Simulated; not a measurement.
**Mg4As3Ir (element-swapped structure): how the settings move a single-point run**

Question: which choices in the input matter for Mg4As3Ir (element-swapped structure)?

Method: reference: DFT r2SCAN, plane waves, PAW, scalar-relativistic, no spin polarisation.

## Step 1: Starting point

Symmetry: P4/mmm, No. 123, tetragonal system. The conventional cell has a = 4.518 Å, b = 4.518 Å, c = 8.441 Å, α = 90.00°, β = 90.00°, γ = 90.00°. Around Ir (site symmetry 4/mmm) lie 8 As at 3.41 Å and 8 Mg at 3.51 Å. Mg (site symmetry 2mm) is surrounded by 4 As at 2.70 to 2.73 Å and 5 Mg at 3.08 to 3.19 Å. As (site symmetry 4/mmm) is surrounded by 8 Mg at 2.73 Å. Around As (site symmetry 4mm) lie 1 As at 2.41 Å and 4 Mg at 2.70 Å and 4 Ir at 3.41 Å.

As a file:

```
CELL_PARAMETERS angstrom
4.51819 0.00000 0.00000
0.00000 4.51819 0.00000
0.00000 0.00000 8.44068
ATOMIC_POSITIONS crystal
Ir 0.00000 0.00000 0.00000
Mg 0.00000 0.50000 0.31760
Mg 0.50000 0.00000 0.31760
Mg 0.00000 0.50000 0.68240
Mg 0.50000 0.00000 0.68240
As 0.00000 0.00000 0.50000
As 0.50000 0.50000 0.14270
As 0.50000 0.50000 0.85730
```

## Step 2: Baseline

input.yaml reads:

```yaml
crystal:
  lattice:
    - [4.518187, 0.0, 0.0]
    - [0.0, 4.518187, 0.0]
    - [0.0, 0.0, 8.440676]
  atoms:
    - { symbol: Ir, position: [0.0, 0.0, 0.0] }
    - { symbol: Mg, position: [0.0, 0.5, 0.3176] }
    - { symbol: Mg, position: [0.5, 0.0, 0.3176] }
    - { symbol: Mg, position: [0.0, 0.5, 0.6824] }
    - { symbol: Mg, position: [0.5, 0.0, 0.6824] }
    - { symbol: As, position: [0.0, 0.0, 0.5] }
    - { symbol: As, position: [0.5, 0.5, 0.1427] }
    - { symbol: As, position: [0.5, 0.5, 0.8573] }
  symmetry: { tolerance: 0.0003 }
kpoints:
  mp_grid: { grid: [4, 4, 2], shift: [0, 0, 0] }
magnetization:
  spin_polarized: false
scf:
  occupations: { method: gaussian, width: 0.0874 }
hamiltonian:
  pseudopotentials: { kind: paw }
  xc: r2scan
basis:
  ecutwfc: 500
output:
  forces: true
  stress: true
  eigenvalues: true
```

The run is started by

```
$ dft run input.yaml --threads 1 --pin off --max-ram 2560MiB --backend cpu --events-out ev --progress --plain --runs-dir out
```

What it wrote, cut to the lines that bear on the results:

```text
Warning: RAYON_NUM_THREADS=1 ignored (pool sized by the plan → 1); use --threads N
[...]
Pseudopotentials: kind: paw
Pseudopotential: Ir, paw, valence charge 17, recommended cutoff 500 eV (meta_gga), Ir.paw
Pseudopotential: Mg, paw, valence charge 10, recommended cutoff 500 eV (meta_gga), Mg.paw
Pseudopotential: As, paw, valence charge 15, recommended cutoff 500 eV (meta_gga), As.paw
Functional definition: r2SCAN
[...]
Crystal: 8 atoms, lattice volume = 172.308 Å³
Basis set: ecut = 500 eV, 4363 PW (Γ), exchange–correlation on 144×144×256 points (64 copies of the dense FFT grid, shifted against one another)
Bands: 62, of which v1, the nominal top of the filled ones, is band 51 counted from 1 (50 counted from 0)
Symmetry: 16 space group operations
Space group: P4/mmm (ITA 123), of the structure as read, at distance tolerance 1.7e-3 Å
k-points: 12 of 32
[...]
SCF iter   1: F=—  HF=-34246.449742 eV  |F-HF|=—  |Δ(HF+E_count)|=         —  Δρ=1.46e-2  dr2=9.42e-1  dr2_τ=1.06e-1  ethr=1.77e-3  ⟨swp⟩=6.1  Hψ=2636  notcnv=0  defer=3
[...]
SCF iter   9: F=-34246.482740 eV  HF=-34246.482740 eV  |F-HF|=5.27e-8  |Δ(HF+E_count)|=   2.65e-7  Δρ=4.54e-6  dr2=8.21e-8  dr2_τ=2.04e-9  ethr=9.80e-11  ⟨swp⟩=8.3  Hψ=2887  notcnv=0
[...]
SCF converged after 9 iterations
Free energy (F): -34246.482740 eV
[...]
E sigma→0 (E₀):  -34246.476202 eV
Entropy (-TS):   -0.013076 eV (-1.634 meV/atom)
Fermi energy:    8.889276 eV
[...]
--- Forces (eV/Å), atoms counted from 1 ---
  atom   1  Ir     0.00000000     0.00000000     0.00000000
  atom   2  Mg    -0.00000000     0.00000000    -1.37970014
  atom   3  Mg    -0.00000000     0.00000000    -1.37970014
  atom   4  Mg     0.00000000     0.00000000     1.37970014
  atom   5  Mg     0.00000000     0.00000000     1.37970014
  atom   6  As    -0.00000000     0.00000000     0.00000000
  atom   7  As     0.00000000     0.00000000     0.60648394
  atom   8  As    -0.00000000     0.00000000    -0.60648394
[...]
--- Stress (GPa, compression-positive) ---
       -4.184752       0.000000       0.000000
        0.000000      -4.184752       0.000000
        0.000000       0.000000      -3.633296
  P = ⅓ Tr σ = -4.0009 GPa (-40.009 kbar)
--- Band table (eV; the first three rows and the last of 12) ---
[...]
```

Run time: 19 s. Hardware: 1 thread of AMD EPYC 7R43 (Zen 3), shared host; peak memory 0.89 GiB.

## Step 3: Variant: ecutrho_ratio 6

Edit input.yaml of step 2 so:

```diff
@@ -26,2 +26,3 @@
   ecutwfc: 500
+  ecutrho_ratio: 6
 output:
@@ -30 +31,5 @@
   eigenvalues: true
+  write_density: true
+  write_potential: true
+  elf: true
+  volumetric_format: npy
```

The run is started by

```
$ dft run input.yaml --threads 1 --pin off --max-ram 2560MiB --backend cpu --events-out ev --progress --plain --runs-dir out
```

What it wrote, cut to the lines that bear on the results:

```text
Warning: RAYON_NUM_THREADS=1 ignored (pool sized by the plan → 1); use --threads N
[...]
[... 5 set-up lines as earlier in the session ...]
[...]
Crystal: 8 atoms, lattice volume = 172.308 Å³
Basis set: ecut = 500 eV, 4363 PW (Γ), exchange–correlation on 180×180×320 points (64 copies of the dense FFT grid, shifted against one another)
Bands: 62, of which v1, the nominal top of the filled ones, is band 51 counted from 1 (50 counted from 0)
[... 2 set-up lines as earlier in the session ...]
k-points: 12 of 32
[...]
SCF converged after 9 iterations
Free energy (F): -34246.482871 eV
[...]
E sigma→0 (E₀):  -34246.476333 eV
Entropy (-TS):   -0.013076 eV (-1.634 meV/atom)
Fermi energy:    8.889276 eV
[...]
--- Forces (eV/Å), atoms counted from 1 ---
  atom   1  Ir     0.00000000     0.00000000     0.00000000
  atom   2  Mg     0.00000000     0.00000000    -1.37969923
  atom   3  Mg     0.00000000    -0.00000000    -1.37969923
  atom   4  Mg     0.00000000     0.00000000     1.37969923
  atom   5  Mg     0.00000000    -0.00000000     1.37969923
  atom   6  As    -0.00000000     0.00000000     0.00000000
  atom   7  As     0.00000000    -0.00000000     0.60648368
  atom   8  As     0.00000000    -0.00000000    -0.60648368
[...]
--- Stress (GPa, compression-positive) ---
       -4.184748       0.000000      -0.000000
        0.000000      -4.184748      -0.000000
       -0.000000      -0.000000      -3.633297
  P = ⅓ Tr σ = -4.0009 GPa (-40.009 kbar)
--- Band table (eV; the first three rows and the last of 12) ---
[...]
```

Wall time 28 s (1 thread of AMD EPYC 7R43 (Zen 3), shared host); peak memory 1.3 GiB.

Changing the numerical grids leaves the energy as it was (0.0 meV/atom).

## Step 4: Changed: ecutwfc 22.0 Ry

Edit input.yaml of step 2 so:

```diff
@@ -25,3 +25,3 @@
 basis:
-  ecutwfc: 500
+  ecutwfc: "22.0 Ry"
 output:
```

The run is started by

```
$ dft run input.yaml --threads 1 --pin off --max-ram 2560MiB --backend cpu --events-out ev --progress --plain --runs-dir out
```

What it wrote, cut to the lines that bear on the results:

```text
Warning: basis.ecutwfc = 299.325248705868 eV is below the records' recommended 500 eV, and the density's cutoff is lower with it unless basis.ecutrho_ratio is high enough to keep the records' density cutoff: compare with a run at a higher cutoff
Warning: RAYON_NUM_THREADS=1 ignored (pool sized by the plan → 1); use --threads N
[...]
[... 5 set-up lines as earlier in the session ...]
[...]
Crystal: 8 atoms, lattice volume = 172.308 Å³
Basis set: ecut = 299.325248705868 eV, 2039 PW (Γ), exchange–correlation on 108×108×192 points (64 copies of the dense FFT grid, shifted against one another)
Bands: 62, of which v1, the nominal top of the filled ones, is band 51 counted from 1 (50 counted from 0)
[... 1 set-up line as earlier in the session ...]
[...]
SCF iter   9: F=-34245.942076 eV  HF=-34245.942076 eV  |F-HF|=3.81e-8  |Δ(HF+E_count)|=   2.68e-7  Δρ=4.35e-6  dr2=5.40e-8  dr2_τ=1.12e-9  ethr=9.80e-11  ⟨swp⟩=11.0  Hψ=3180  notcnv=0
[...]
SCF converged after 9 iterations
Free energy (F): -34245.942076 eV
[...]
E sigma→0 (E₀):  -34245.935418 eV
Entropy (-TS):   -0.013316 eV (-1.664 meV/atom)
Fermi energy:    8.888609 eV
[...]
--- Forces (eV/Å), atoms counted from 1 ---
  atom   1  Ir     0.00000000     0.00000000     0.00000000
  atom   2  Mg     0.00000000     0.00000000    -1.38059266
  atom   3  Mg    -0.00000000     0.00000000    -1.38059266
  atom   4  Mg    -0.00000000     0.00000000     1.38059266
  atom   5  Mg     0.00000000     0.00000000     1.38059266
  atom   6  As    -0.00000000     0.00000000     0.00000000
  atom   7  As    -0.00000000     0.00000000     0.61292354
  atom   8  As     0.00000000     0.00000000    -0.61292354
[...]
--- Stress (GPa, compression-positive) ---
       -4.139380       0.000000      -0.000000
        0.000000      -4.139380       0.000000
       -0.000000       0.000000      -3.623240
  P = ⅓ Tr σ = -3.9673 GPa (-39.673 kbar)
--- Band table (eV; the first three rows and the last of 12) ---
[...]
```

It took 11 s on 1 thread of AMD EPYC 7R43 (Zen 3), shared host; peak memory 0.6 GiB.

Changing the cutoff moves the energy by +67.6 meV/atom. The lower cutoff gives the higher energy: the smaller basis describes the state less well. The log warns that the cutoff is under what these potentials recommend, so the shift is basis error. Cost: 11 s against 19 s. The variant is not converged in its settings.

## Step 5: Variant: occupations.method methfessel_paxton, occupations.width 0.3, ecutwfc 58.8 Ry

Edit input.yaml of step 2 so:

```diff
@@ -20,3 +20,3 @@
 scf:
-  occupations: { method: gaussian, width: 0.0874 }
+  occupations: { method: methfessel_paxton, width: 0.3 }
 hamiltonian:
@@ -25,3 +25,3 @@
 basis:
-  ecutwfc: 500
+  ecutwfc: "58.8 Ry"
 output:
```

The run is started by

```
$ dft run input.yaml --threads 1 --pin off --max-ram 2560MiB --backend cpu --events-out ev --progress --plain --runs-dir out
```

What it wrote, cut to the lines that bear on the results:

```text
Warning: RAYON_NUM_THREADS=1 ignored (pool sized by the plan → 1); use --threads N
[...]
[... 5 set-up lines as earlier in the session ...]
[...]
Crystal: 8 atoms, lattice volume = 172.308 Å³
Basis set: ecut = 800.0147556320471 eV, 8875 PW (Γ), exchange–correlation on 180×180×320 points (64 copies of the dense FFT grid, shifted against one another)
Bands: 62, of which v1, the nominal top of the filled ones, is band 51 counted from 1 (50 counted from 0)
[... 2 set-up lines as earlier in the session ...]
k-points: 12 of 32
[...]
Fermi energy:    8.876569 eV
Step filling:    the computed levels leave a gap of 0.1157 eV = 0.4 smearing widths at the electron count; against every level under it full and every level over it empty, smearing changes F+E_penalty+E_count by +25.272 meV and its σ→0 estimate by +20.605 meV
[...]
--- Forces (eV/Å), atoms counted from 1 ---
  atom   1  Ir     0.00000000     0.00000000     0.00000000
  atom   2  Mg    -0.00000000     0.00000000    -1.36694220
  atom   3  Mg     0.00000000     0.00000000    -1.36694220
  atom   4  Mg     0.00000000     0.00000000     1.36694220
  atom   5  Mg    -0.00000000     0.00000000     1.36694220
  atom   6  As    -0.00000000     0.00000000     0.00000000
  atom   7  As     0.00000000     0.00000000     0.68045968
  atom   8  As    -0.00000000     0.00000000    -0.68045968
[...]
--- Stress (GPa, compression-positive) ---
       -4.296803       0.000000      -0.000000
        0.000000      -4.296803       0.000000
       -0.000000       0.000000      -3.250382
  P = ⅓ Tr σ = -3.9480 GPa (-39.480 kbar)
--- Band table (eV; the first three rows and the last of 12) ---
[...]
```

Wall time 40 s (1 thread of AMD EPYC 7R43 (Zen 3), shared host); peak memory 1.4 GiB.

Changing the smearing and cutoff moves the energy by +0.9 meV/atom (σ→0 values). More than one kind of setting changed, and this run alone doesn't tell their shares apart. Cost: 11 SCF cycles against 9, 40 s against 19 s.

## Step 6: Variant: accuracy low

Edit input.yaml of step 2 so:

```diff
@@ -30 +30,2 @@
   eigenvalues: true
+accuracy: low
```

The run is started by

```
$ dft run input.yaml --threads 1 --pin off --max-ram 2560MiB --backend cpu --events-out ev --progress --plain --runs-dir out
```

What it wrote, cut to the lines that bear on the results:

```text
settings of this run that can trade accuracy for cost: accuracy: low. Do not mix this run's numbers with those of runs without the same settings; the input reference describes each key
Warning: RAYON_NUM_THREADS=1 ignored (pool sized by the plan → 1); use --threads N
[...]
[... 5 set-up lines as earlier in the session ...]
[...]
Crystal: 8 atoms, lattice volume = 172.308 Å³
Basis set: ecut = 500 eV, 4363 PW (Γ), exchange–correlation on 108×108×192 points (27 copies of the dense FFT grid, shifted against one another)
Bands: 62, of which v1, the nominal top of the filled ones, is band 51 counted from 1 (50 counted from 0)
[...]
E sigma→0 (E₀):  -34246.475952 eV
Entropy (-TS):   -0.013076 eV (-1.634 meV/atom)
Fermi energy:    8.889276 eV
[...]
--- Forces (eV/Å), atoms counted from 1 ---
  atom   1  Ir     0.00000000     0.00000000     0.00000000
  atom   2  Mg    -0.00000000     0.00000000    -1.37968554
  atom   3  Mg    -0.00000000     0.00000000    -1.37968554
  atom   4  Mg     0.00000000     0.00000000     1.37968554
  atom   5  Mg     0.00000000     0.00000000     1.37968554
  atom   6  As    -0.00000000     0.00000000     0.00000000
  atom   7  As     0.00000000     0.00000000     0.60648223
  atom   8  As    -0.00000000     0.00000000    -0.60648223
[...]
--- Stress (GPa, compression-positive) ---
       -4.184714       0.000000       0.000000
        0.000000      -4.184714      -0.000000
        0.000000      -0.000000      -3.633261
  P = ⅓ Tr σ = -4.0009 GPa (-40.009 kbar)
--- Band table (eV; the first three rows and the last of 12) ---
[...]
settings of this run that can trade accuracy for cost: accuracy: low. Do not mix this run's numbers with those of runs without the same settings; the input reference describes each key
```

It took 16 s on 1 thread of AMD EPYC 7R43 (Zen 3), shared host; peak memory 0.68 GiB.

Changing the accuracy level leaves the energy as it was (0.0 meV/atom).

## Step 7: Side by side

| run | ending | energy change | pressure (GPa) | gap (eV) | force (eV/Å) | cycles | time |
| --- | --- | --- | --- | --- | --- | --- | --- |
| reference | converged | 0 | -4.0 | 0.00 | 1.38 | 9 | 19 s |
| 1: ecutrho_ratio 6 | converged | 0.0 meV/atom | -4.0 | 0.00 | 1.38 | 9 | 28 s |
| 2: ecutwfc 22.0 Ry | converged | +67.6 meV/atom | -4.0 | 0.00 | 1.38 | 9 | 11 s |
| 3: occupations.method methfessel_paxton, occupations.width 0.3, ecutwfc 58.8 Ry | converged | +0.9 meV/atom (σ→0) | -3.9 | 0.00 | 1.37 | 11 | 40 s |
| 4: accuracy low | converged | 0.0 meV/atom | -4.0 | 0.00 | 1.38 | 9 | 16 s |

Times don't compare one to one where runs were asked for different outputs or read a saved state (see the inputs); cycles may leave out searches for a lower state.

Residual by cycle in the longest SCF loop of each run; runs are numbered as in the table. The quantity is the density residual dr2, in eV.

| cycle | reference | run 1 | run 2 | run 3 | run 4 |
| --- | --- | --- | --- | --- | --- |
| 1 | 0.942 | 0.942 | 0.825 | 1.23 | 0.942 |
| 2 | 0.196 | 0.196 | 0.169 | 0.357 | 0.196 |
| 3 | 0.0502 | 0.0502 | 0.0544 | 0.107 | 0.0502 |
| 4 | 0.00472 | 0.00471 | 0.00843 | 0.0173 | 0.00472 |
| 5 | 4.2e-4 | 4.2e-4 | 5.1e-4 | 0.0032 | 4.2e-4 |
| 6 | 6.4e-5 | 6.4e-5 | 6.2e-5 | 0.00116 | 6.4e-5 |
| 7 | 7.7e-6 | 7.8e-6 | 6.4e-6 | 8.0e-5 | 7.7e-6 |
| 8 | 4.3e-7 | 4.3e-7 | 4.4e-7 | 1.6e-5 | 4.3e-7 |
| 9 | 8.2e-8 | 8.5e-8 | 5.4e-8 | 9.8e-7 | 8.2e-8 |
| 10 | - | - | - | 2.7e-7 | - |
| 11 | - | - | - | 6.5e-8 | - |

What this shows: Run 2 ran under the cutoff that the potentials recommend, as the log warns, so basis error is mixed into its values. The reference has no spin polarisation; with Ir present, a magnetic state may lie lower.

The reference is no final answer either: its mesh is coarse for a cell with so small a gap or none; the structure is made up and not relaxed.
